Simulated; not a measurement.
# MoTe2: the cell at several levels of theory, part 3 of 3

The system is a MoTe2 bilayer, stacking AA, a generated structure that needn't be the ground state.

Plane waves.

**4. PBE-D4: cell and atoms**

File input.yaml:

```yaml
crystal:
  lattice:
    - [3.5000200649, 0.0, 0.0]
    - [-1.7500100325, 3.03110629, 0.0]
    - [0.0, 0.0, 45.5343651168]
  atoms:
    - { symbol: Mo, position: [0.3333333333, 0.6666666667, 0.2236318135] }
    - { symbol: Te, position: [0.6666666667, 0.3333333333, 0.2635696286] }
    - { symbol: Te, position: [0.6666666667, 0.3333333333, 0.1837111568] }
    - { symbol: Mo, position: [0.3333333333, 0.6666666667, 0.3912883666] }
    - { symbol: Te, position: [0.6666666667, 0.3333333333, 0.4312090234] }
    - { symbol: Te, position: [0.6666666667, 0.3333333333, 0.3513505516] }
  periodic: [true, true, false]
kpoints:
  mp_grid: { grid: [12, 12, 1] }
hamiltonian:
  xc: pbe
  dispersion: d4
scf:
  occupations: { method: fermi_dirac, width: 0.02 }
relax:
  f_tol: 0.005
  cell: {}
```

Command:

```console
$ dft run input.yaml --threads 4 --pin off --max-ram 5529MiB --backend cpu --events-out ev --progress --plain --runs-dir out
```

Output:

```text
Warning: RAYON_NUM_THREADS=4 ignored (pool sized by the plan → 4); use --threads N
Engine: dft, aarch64-unknown-linux-gnu
Pseudopotentials: kind: paw
Pseudopotential: Mo, paw, valence charge 14, recommended cutoff 420 eV (normal), Mo.paw
Pseudopotential: Te, paw, valence charge 16, recommended cutoff 420 eV (normal), Te.paw
Functional definition: PBE
  parameter kappa = 0.804
  parameter beta = 0.06672455060314922
  exchange = pbe_x(kappa = kappa, mu = beta*pi^2/3)
  correlation = pbe_c(beta = beta)
Crystal: 6 atoms, lattice volume = 483.071 Å³
Basis set: ecut = 420 eV, 9387 PW (Γ), exchange–correlation on 48×48×640 points (8 copies of the dense FFT grid, shifted against one another)
Bands: 56, of which v1, the nominal top of the filled ones, is band 46 counted from 1 (45 counted from 0)
Symmetry: 12 space group operations
Space group: P-6m2 (ITA 187), of the structure as read, at distance tolerance 7.8e-5 Å
k-points: 19 of 144 (time reversal used)
Non-local potential: Mo, projectors of the file, l = 0: 3, l = 1: 2, l = 2: 2, l = 3: 1
Non-local potential: Te, projectors of the file, l = 0: 2, l = 1: 2, l = 2: 2, l = 3: 2
PAW form: soft (Blöchl's): semilocal exchange-correlation on the pseudo side does not see the compensation charge
PAW one-centre angular grid: Mo, 590 points (default); XC on 64 Gauss nodes
PAW one-centre angular grid: Te, 590 points (default); XC on 64 Gauss nodes
Initial density: superposition of atomic densities (neutral atoms: chi_scale 0, normalization atom), corrected by the library's trained network
Initial wavefunctions: pseudopotential atomic-orbital guess
Functional: x = pbe(κ = 0.804, μ = 0.2195149727645171), c = pbe(β = 0.06672455060314922)
SCF iter   1: F=—  HF=-37836.250475 eV  |F-HF|=—  |Δ(HF+E_count)|=         —  Δρ=2.78e-3  dr2=1.23e-1  ethr=1.77e-3  ⟨swp⟩=17.9  Hψ=7182  notcnv=0  defer=2
preconditioner: auto → Resta (q_TF=auto, 2.069 Å⁻¹)  ε∞=2.9  [insulator: Δε(μ)=1.119 eV  Ē_g=7.304 eV  σ=0.020 eV  W_gap=1.00  n_scr=28 (ndim 8)  ℏωp=10.1 eV  f_vac=0.668  D(μ)=0.00/eV (n_scr^D=0)  ε∞_Penn≈2.9  vacuum switching on, ρ_ref=3.9e-3 e/Å³]
SCF iter   2: F=—  HF=-37836.267221 eV  |F-HF|=—  |Δ(HF+E_count)|=   1.67e-2  Δρ=2.14e-3  dr2=2.15e-1  ethr=1.34e-4  ⟨swp⟩=4.2  Hψ=2128  notcnv=0  defer=60
SCF iter   3: F=—  HF=-37836.253104 eV  |F-HF|=—  |Δ(HF+E_count)|=   1.41e-2  Δρ=1.13e-3  dr2=6.75e-3  ethr=1.34e-4  ⟨swp⟩=3.6  Hψ=1608  notcnv=0  defer=60
SCF iter   4: F=—  HF=-37836.255537 eV  |F-HF|=—  |Δ(HF+E_count)|=   2.43e-3  Δρ=2.47e-4  dr2=6.45e-4  ethr=7.33e-6  ⟨swp⟩=3.1  Hψ=1799  notcnv=0  defer=60
SCF iter   5: F=—  HF=-37836.255576 eV  |F-HF|=—  |Δ(HF+E_count)|=   3.88e-5  Δρ=1.71e-4  dr2=4.55e-4  ethr=7.01e-7  ⟨swp⟩=3.1  Hψ=1631  notcnv=0  defer=60
SCF iter   6: F=—  HF=-37836.255545 eV  |F-HF|=—  |Δ(HF+E_count)|=   3.09e-5  Δρ=6.90e-5  dr2=5.61e-5  ethr=4.95e-7  ⟨swp⟩=2.2  Hψ=1239  notcnv=0  defer=60
SCF iter   7: F=—  HF=-37836.255657 eV  |F-HF|=—  |Δ(HF+E_count)|=   1.12e-4  Δρ=2.15e-5  dr2=6.37e-6  ethr=6.10e-8  ⟨swp⟩=2.5  Hψ=1588  notcnv=0  defer=60
SCF iter   8: F=—  HF=-37836.255659 eV  |F-HF|=—  |Δ(HF+E_count)|=   1.75e-6  Δρ=4.42e-6  dr2=1.66e-7  ethr=6.93e-9  ⟨swp⟩=3.1  Hψ=1750  notcnv=0  defer=60
SCF iter   9: F=-37836.255659 eV  HF=-37836.255659 eV  |F-HF|=5.20e-9  |Δ(HF+E_count)|=   1.45e-7  Δρ=7.23e-7  dr2=8.52e-9  ethr=1.09e-10  ⟨swp⟩=6.9  Hψ=4552  notcnv=0
SCF 1 converged in 9 iterations: F = -37836.255659 eV  dr2 = 8.52e-9
relax step   1: F+E_penalty+E_count = -37836.25565885 eV  Δ(F+E_penalty+E_count) = +0.000e0 eV  max|allowed force component| = 2.893e-2 eV/Å  Δτ_max = 0.0000 Å  P = -0.056 N/m  Ω = 483.071 Å³  fix = [c, alpha, beta]  reactions: c -0.000 N/m  (9 SCF iters, dr2 threshold 1.00e-7 eV, accepted)
Crystal: 6 atoms, lattice volume = 483.878 Å³
Initial density: handed on by an earlier stage of this run
Initial wavefunctions: those handed on with the density
iter 1 solved again at ethr=8.53e-6 eV; its pass at ethr=3.10e-3 eV (dr2=7.85e-3 eV) is discarded
SCF iter   1: F=—  HF=-37836.255514 eV  |F-HF|=—  |Δ(HF+E_count)|=         —  Δρ=1.32e-3  dr2=7.88e-3  ethr=8.53e-6  ⟨swp⟩=4.6  Hψ=5825  notcnv=0
preconditioner: auto → Resta (q_TF=auto, 2.069 Å⁻¹)  ε∞=2.9  [insulator: Δε(μ)=1.129 eV  Ē_g=7.318 eV  σ=0.020 eV  W_gap=1.00  n_scr=28 (ndim 8)  ℏωp=10.1 eV  f_vac=0.667  D(μ)=0.00/eV (n_scr^D=0)  ε∞_Penn≈2.9  vacuum switching on, ρ_ref=3.9e-3 e/Å³]
SCF iter   2: F=—  HF=-37836.254649 eV  |F-HF|=—  |Δ(HF+E_count)|=   8.65e-4  Δρ=6.72e-4  dr2=5.52e-3  ethr=8.53e-6  ⟨swp⟩=3.1  Hψ=1661  notcnv=0
SCF iter   3: F=—  HF=-37836.254676 eV  |F-HF|=—  |Δ(HF+E_count)|=   2.76e-5  Δρ=5.65e-4  dr2=6.80e-3  ethr=6.00e-6  ⟨swp⟩=3.2  Hψ=1904  notcnv=0
SCF iter   4: F=—  HF=-37836.254160 eV  |F-HF|=—  |Δ(HF+E_count)|=   5.16e-4  Δρ=1.09e-4  dr2=5.69e-5  ethr=6.00e-6  ⟨swp⟩=2.6  Hψ=1608  notcnv=0
SCF iter   5: F=—  HF=-37836.254133 eV  |F-HF|=—  |Δ(HF+E_count)|=   2.72e-5  Δρ=6.25e-5  dr2=1.07e-4  ethr=6.19e-8  ⟨swp⟩=4.0  Hψ=2086  notcnv=0
SCF iter   6: F=—  HF=-37836.254123 eV  |F-HF|=—  |Δ(HF+E_count)|=   9.57e-6  Δρ=1.73e-5  dr2=6.58e-6  ethr=6.19e-8  ⟨swp⟩=2.2  Hψ=1212  notcnv=0
SCF iter   7: F=—  HF=-37836.254232 eV  |F-HF|=—  |Δ(HF+E_count)|=   1.08e-4  Δρ=8.08e-6  dr2=2.59e-6  ethr=7.15e-9  ⟨swp⟩=3.8  Hψ=2245  notcnv=0
SCF iter   8: F=—  HF=-37836.254231 eV  |F-HF|=—  |Δ(HF+E_count)|=   8.80e-8  Δρ=3.20e-6  dr2=5.76e-7  ethr=2.81e-9  ⟨swp⟩=1.9  Hψ=1338  notcnv=0
SCF iter   9: F=-37836.254231 eV  HF=-37836.254231 eV  |F-HF|=2.44e-8  |Δ(HF+E_count)|=   2.96e-8  Δρ=9.07e-7  dr2=2.77e-8  ethr=5.69e-11  ⟨swp⟩=5.9  Hψ=5069  notcnv=0
SCF 2 converged in 9 iterations: F = -37836.254231 eV  dr2 = 2.77e-8
relax step   2: F+E_penalty+E_count = -37836.25423136 eV  Δ(F+E_penalty+E_count) = +1.427e-3 eV  max|allowed force component| = 9.645e-2 eV/Å  Δτ_max = 0.0343 Å  P = +0.206 N/m  Ω = 483.878 Å³  energy of the carried Pulay correction = -4.863e-5 eV  fix = [c, alpha, beta]  (9 SCF iters, dr2 threshold 5.23e-8 eV, rejected (line search))
Crystal: 6 atoms, lattice volume = 483.258 Å³
iter 1 solved again at ethr=4.26e-6 eV; its pass at ethr=3.10e-3 eV (dr2=3.92e-3 eV) is discarded
SCF iter   1: F=—  HF=-37836.256371 eV  |F-HF|=—  |Δ(HF+E_count)|=         —  Δρ=9.08e-4  dr2=3.78e-3  ethr=4.26e-6  ⟨swp⟩=4.0  Hψ=5724  notcnv=0
preconditioner: auto → Resta (q_TF=auto, 2.069 Å⁻¹)  ε∞=2.9  [insulator: Δε(μ)=1.100 eV  Ē_g=7.311 eV  σ=0.020 eV  W_gap=1.00  n_scr=28 (ndim 8)  ℏωp=10.1 eV  f_vac=0.666  D(μ)=0.00/eV (n_scr^D=0)  ε∞_Penn≈2.9  vacuum switching on, ρ_ref=3.9e-3 e/Å³]
SCF iter   2: F=—  HF=-37836.255974 eV  |F-HF|=—  |Δ(HF+E_count)|=   3.97e-4  Δρ=4.73e-4  dr2=2.83e-3  ethr=4.11e-6  ⟨swp⟩=2.9  Hψ=1583  notcnv=0
SCF iter   3: F=—  HF=-37836.255934 eV  |F-HF|=—  |Δ(HF+E_count)|=   4.00e-5  Δρ=3.98e-4  dr2=2.77e-3  ethr=3.08e-6  ⟨swp⟩=3.0  Hψ=1852  notcnv=0
SCF iter   4: F=—  HF=-37836.255718 eV  |F-HF|=—  |Δ(HF+E_count)|=   2.16e-4  Δρ=7.60e-5  dr2=2.80e-5  ethr=3.01e-6  ⟨swp⟩=2.5  Hψ=1450  notcnv=0
SCF iter   5: F=—  HF=-37836.255719 eV  |F-HF|=—  |Δ(HF+E_count)|=   1.04e-6  Δρ=4.78e-5  dr2=6.37e-5  ethr=3.04e-8  ⟨swp⟩=4.1  Hψ=2158  notcnv=0
SCF iter   6: F=—  HF=-37836.255710 eV  |F-HF|=—  |Δ(HF+E_count)|=   8.44e-6  Δρ=1.13e-5  dr2=1.87e-6  ethr=3.04e-8  ⟨swp⟩=2.0  Hψ=1245  notcnv=0
SCF iter   7: F=—  HF=-37836.255814 eV  |F-HF|=—  |Δ(HF+E_count)|=   1.04e-4  Δρ=5.09e-6  dr2=7.82e-7  ethr=2.03e-9  ⟨swp⟩=3.6  Hψ=2276  notcnv=0
SCF iter   8: F=—  HF=-37836.255814 eV  |F-HF|=—  |Δ(HF+E_count)|=   1.33e-8  Δρ=1.76e-6  dr2=1.45e-7  ethr=8.50e-10  ⟨swp⟩=2.3  Hψ=1341  notcnv=0
SCF iter   9: F=—  HF=-37836.255814 eV  |F-HF|=—  |Δ(HF+E_count)|=   1.90e-9  Δρ=5.87e-7  dr2=8.64e-9  ethr=1.58e-10  ⟨swp⟩=2.4  Hψ=1467  notcnv=0
SCF iter  10: F=—  HF=-37836.255814 eV  |F-HF|=—  |Δ(HF+E_count)|=  1.38e-10  Δρ=1.08e-7  dr2=1.77e-10  ethr=9.39e-12  ⟨swp⟩=3.1  Hψ=1640  notcnv=0
SCF iter  11: F=—  HF=-37836.255814 eV  |F-HF|=—  |Δ(HF+E_count)|=  7.28e-11  Δρ=4.44e-8  dr2=3.06e-11  ethr=1.00e-12  ⟨swp⟩=2.7  Hψ=1599  notcnv=0
SCF iter  12: F=-37836.255814 eV  HF=-37836.255814 eV  |F-HF|=3.78e-10  |Δ(HF+E_count)|=  5.82e-11  Δρ=8.17e-9  dr2=4.11e-13  ethr=1.00e-12  ⟨swp⟩=9.8  Hψ=6114  notcnv=0
SCF 3 converged in 12 iterations: F = -37836.255814 eV  dr2 = 4.11e-13
relax step   3: F+E_penalty+E_count = -37836.25581430 eV  Δ(F+E_penalty+E_count) = -1.554e-4 eV  max|allowed force component| = 1.244e-3 eV/Å  Δτ_max = 0.0103 Å  P = +0.001 N/m  Ω = 483.258 Å³  energy of the carried Pulay correction = -1.127e-5 eV  fix = [c, alpha, beta]  reactions: c +0.000 N/m  (12 SCF iters, accepted)
Initial wavefunctions: pseudopotential atomic-orbital guess (no wavefunctions were taken with the density)
iter 1 solved again at ethr=1.21e-7 eV; its pass at ethr=3.10e-3 eV (dr2=1.12e-4 eV) is discarded
SCF iter   1: F=—  HF=-37836.255718 eV  |F-HF|=—  |Δ(HF+E_count)|=         —  Δρ=9.25e-7  dr2=9.74e-10  ethr=1.21e-7  ⟨swp⟩=7.4  Hψ=12013  notcnv=0
eigensolver tolerance schedule: the retry pair's looser diagonalisation over-reported the residual by 114757.02 of it (diagonalisation noise at an unbounded share of the residual, at the tolerance the schedule requests for it); recorded, not acted on — ethr = c·dr2/N_el stays at c = 1.0e-1
preconditioner: auto → Resta (q_TF=auto, 2.069 Å⁻¹)  ε∞=2.9  [insulator: Δε(μ)=1.101 eV  Ē_g=7.308 eV  σ=0.020 eV  W_gap=1.00  n_scr=28 (ndim 8)  ℏωp=10.1 eV  f_vac=0.666  D(μ)=0.00/eV (n_scr^D=0)  ε∞_Penn≈2.9  vacuum switching on, ρ_ref=3.9e-3 e/Å³]
SCF iter   2: F=—  HF=-37836.255824 eV  |F-HF|=—  |Δ(HF+E_count)|=   1.06e-4  Δρ=4.45e-7  dr2=1.24e-9  ethr=1.06e-12  ⟨swp⟩=6.9  Hψ=4533  notcnv=0
SCF iter   3: F=—  HF=-37836.255824 eV  |F-HF|=—  |Δ(HF+E_count)|=   5.86e-7  Δρ=3.07e-7  dr2=1.97e-10  ethr=1.06e-12  ⟨swp⟩=2.8  Hψ=1395  notcnv=0
SCF iter   4: F=—  HF=-37836.255825 eV  |F-HF|=—  |Δ(HF+E_count)|=   2.51e-7  Δρ=2.15e-7  dr2=5.22e-11  ethr=1.00e-12  ⟨swp⟩=2.3  Hψ=1317  notcnv=0
SCF iter   5: F=-37836.255825 eV  HF=-37836.255825 eV  |F-HF|=5.44e-8  |Δ(HF+E_count)|=   6.08e-7  Δρ=3.39e-8  dr2=1.79e-12  ethr=1.00e-12  ⟨swp⟩=9.0  Hψ=6705  notcnv=0
SCF 4 converged in 5 iterations: F = -37836.255825 eV  dr2 = 1.79e-12
relax step   4: F+E_penalty+E_count = -37836.25582532 eV  Δ(F+E_penalty+E_count) = -1.102e-5 eV  max|allowed force component| = 1.244e-3 eV/Å  Δτ_max = 0.0000 Å  P = +0.001 N/m  Ω = 483.258 Å³  fix = [c, alpha, beta]  reactions: c +0.000 N/m  stress off target by 1.28e-3 N/m on what of the cell is left free  SCF on the basis re-selected at this cell (its energy is not comparable with the rows above)  (5 SCF iters)
basis re-selected at this cell: Δ(F+E_penalty+E_count) = -1.102e-5 eV, ΔP = -0.000 N/m vs the last step (what re-selecting the basis moved, of the pressure what is left beyond the Pulay correction that the steps carried, after the strain that the cell walked since its last selection, with what the two solves' SCF thresholds leave and, on support functions, any second-order correction that the steps lacked; it is no measure of the basis error at this ecutwfc). This SCF's stress stands 1.28e-3 N/m from its target on what of the cell is left free (relax.cell.stress_2d_tol is 5.00e-2 N/m) and its largest allowed force component is 1.24e-3 eV/Å (relax.f_tol is 5.00e-3 eV/Å): within both
SCF converged after 5 iterations
Free energy (F): -37836.255825 eV
Harris-Foulkes:  -37836.255825 eV  (|F-HF|=5.44e-8)
Internal energy: -37836.255825 eV  (E = F + TS)
E sigma→0 (E₀):  -37836.255825 eV
Fermi energy:    -4.276230 eV
--- Per-component energies (eV) ---
  E_band       = -2720.367852
  E_kinetic    = 1609.303668
  E_local      = -485380.951219  (includes V_loc(G=0)·N_el)
  E_nonlocal   = -952.630402
  E_hartree    = 242345.528211
  E_xc         = -865.670245
  E_vxc        = -876.714468  (∫ρ·V_xc dr)
  E_paw        = -25053.954701  (= ΣΔE_a)
  E_vpaw       = -1810.431604  (= ΣTr[D̂ρ^β])
  E_aug_tail   = -0.000627  (compensation charges beyond the density's cutoff)
  E_ewald      = 230464.997500
  E_disp       = -2.878010  (pairwise vdW)
  E_smearing   = -0.000000  (= −TS)
  E_closure    = -0.000000  (closes the sum)
  Σ components = -37836.255825   (vs F -37836.255825, Δ=0.00e0)
--- Forces (eV/Å), atoms counted from 1 ---
  atom   1  Mo     0.00000000     0.00000000    -0.00124402
  atom   2  Te    -0.00000000    -0.00000000     0.00096777
  atom   3  Te    -0.00000000    -0.00000000     0.00101186
  atom   4  Mo     0.00000000     0.00000000     0.00124402
  atom   5  Te    -0.00000000    -0.00000000    -0.00101186
  atom   6  Te    -0.00000000    -0.00000000    -0.00096777
  max |Σ_I F_I| component: 3.24e-17 eV/Å
--- 2D stress c σ (N/m, compression-positive) ---
        0.001282      -0.000000       0.000000
        0.000000       0.001282       0.000000
        0.000000       0.000000       0.000000
  P = ½ c Tr σ = 0.0013 N/m
--- Relaxed structure (3 steps of the walk, 2 accepted, 1 SCFs on fresh bases) ---
  F+E_penalty+E_count = -37836.25582532 eV   max|allowed force component| = 1.244e-3 eV/Å   (the final SCF, on the basis selected at the relaxed cell)
  cell:  # Å, volume = 483.2579 Å³
    - [3.5006970211957724, 2.8873153518318678e-11, 0.0]
    - [-1.7503485106228909, 3.0316925512936135, 0.0]
    - [0.0, 0.0, 45.5343651168]
  atoms:
    - { symbol: Mo, position: [0.3333333333333333, 0.6666666666666665, 0.22344793090057274] }
    - { symbol: Te, position: [0.6666666666666666, 0.3333333333333333, 0.26334367153135435] }
    - { symbol: Te, position: [0.6666666666666666, 0.3333333333333333, 0.18357614152214152] }
    - { symbol: Mo, position: [0.3333333333333333, 0.6666666666666665, 0.391472249266094] }
    - { symbol: Te, position: [0.6666666666666666, 0.3333333333333333, 0.4313440386445252] }
    - { symbol: Te, position: [0.6666666666666666, 0.3333333333333333, 0.35157650863531237] }
```

Wall time 46 s (4 threads of Arm Neoverse V2, shared host); peak memory 1 GiB.

Ionic steps:

```tsv
step	energy change (meV/atom)	largest force (eV/Å)	area (Å²/atom)
1	0.0	0.0289	1.768
2*	0.2	0.0964	1.771
3	0.0	0.0012	1.769
4	0.0	0.0012	1.769
```

A star marks a trial step that the optimiser took back.

The table lists every geometry solved, with passes on a fresh basis, whose energies don't compare exactly with the rows above.

|  | before | after | change |
| --- | --- | --- | --- |
| a (Å) | 3.500 | 3.501 | +0.02 % |
| area (Å²/atom) | 1.768 | 1.769 | +0.04 % |
| shortest distance (Å) | 2.718 | 2.717 | -0.04 % |
| thickness (Å) | 11.270 | 11.282 | +0.012 Å |

**5. All levels compared**

This closing draws on all 3 parts.

```
       level  a (Å)  area (Å²/atom)  SCF geometries
  PBE-D3(BJ)  3.500           1.768               8
r2SCAN+rVV10  3.538           1.807               6
      PBE-D4  3.501           1.769               4
```

The first relaxation changed the area by -21.9 % from the start. The area spreads over 2.2 % between the levels. The meshes differ: PBE-D3(BJ) 6×6×1, r2SCAN+rVV10 12×12×1, PBE-D4 12×12×1.
